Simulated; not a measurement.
Predict the output of the script below (Python API).

The script reads `fh3os2si.xyz`:
```text
8

O    -0.31970    0.84470    1.15320
Si    0.33040   -0.07910    0.00280
F     1.75660   -0.46830    0.51160
S     0.53380    1.03700   -1.80390
S    -0.85880   -1.81000   -0.28100
H     0.19290    1.63990    1.43010
H    -0.82500    0.99000   -2.06350
H    -0.71810   -2.21140    0.99480
```

The script, `fh3os2si.py`:
```python
"""X-H bond energies of FH3OS2Si without relaxation."""

import dft as az

BASIS = "cc-pVDZ"
FUNCTIONAL = "CAM-B3LYP"


def energy_of(molecule, charge=0, unpaired=0):
    calc = (
        molecule.calculation()
        .basis(gaussian=BASIS)
        .functional(FUNCTIONAL)
    )
    if charge:
        calc = calc.charge(charge)
    if unpaired:
        calc = calc.spin("collinear", total=unpaired)
    report = calc.run(threads=1).report
    if report["published_state_doubts"]:
        print("  doubts:", report["published_state_doubts"])
    return report["free_energy_ev"]

def without(molecule, index):
    rest = az.Crystal.molecule()
    for i, site in enumerate(molecule.cartesian_sites):
        if i != index:
            rest = rest.atom(site.symbol, site.position_ang)
    return rest


def main() -> None:
    molecule = az.Crystal.molecule_from_extxyz("fh3os2si.xyz")

    whole = energy_of(molecule, 0)
    hydrogen = energy_of(az.Crystal.molecule().atom("H", (0, 0, 0)), 0, 1)
    print(f"E(molecule) = {whole:.5f} eV, E(H) = {hydrogen:.5f} eV")
    for index in [5, 7]:
        radical = energy_of(without(molecule, index), 0, 1)
        print(f"H{index}: homolysis {23.060548 * (radical + hydrogen - whole):.1f} kcal/mol")
        anion = energy_of(without(molecule, index), -1)
        print(f"H{index}: loss of a proton {23.060548 * (anion - whole):.1f} kcal/mol")


if __name__ == "__main__":
    main()
```

```console
$ python fh3os2si.py
E(molecule) = -34364.90316 eV, E(H) = -13.54839 eV
H5: homolysis 120.7 kcal/mol
H5: loss of a proton 364.1 kcal/mol
H7: homolysis 90.0 kcal/mol
H7: loss of a proton 342.0 kcal/mol
```

Total energies depend on the basis set; only differences at equal settings carry meaning. The geometry is a force-field or estimated start, not a minimum of this method, and the basis set is short of its limit. All parts are taken at fixed geometry, without zero-point energy. Anions want diffuse functions, which this basis lacks. The whole script took 50 s on 1 thread of Arm Neoverse V2 (shared host), peak memory 0.43 GiB.
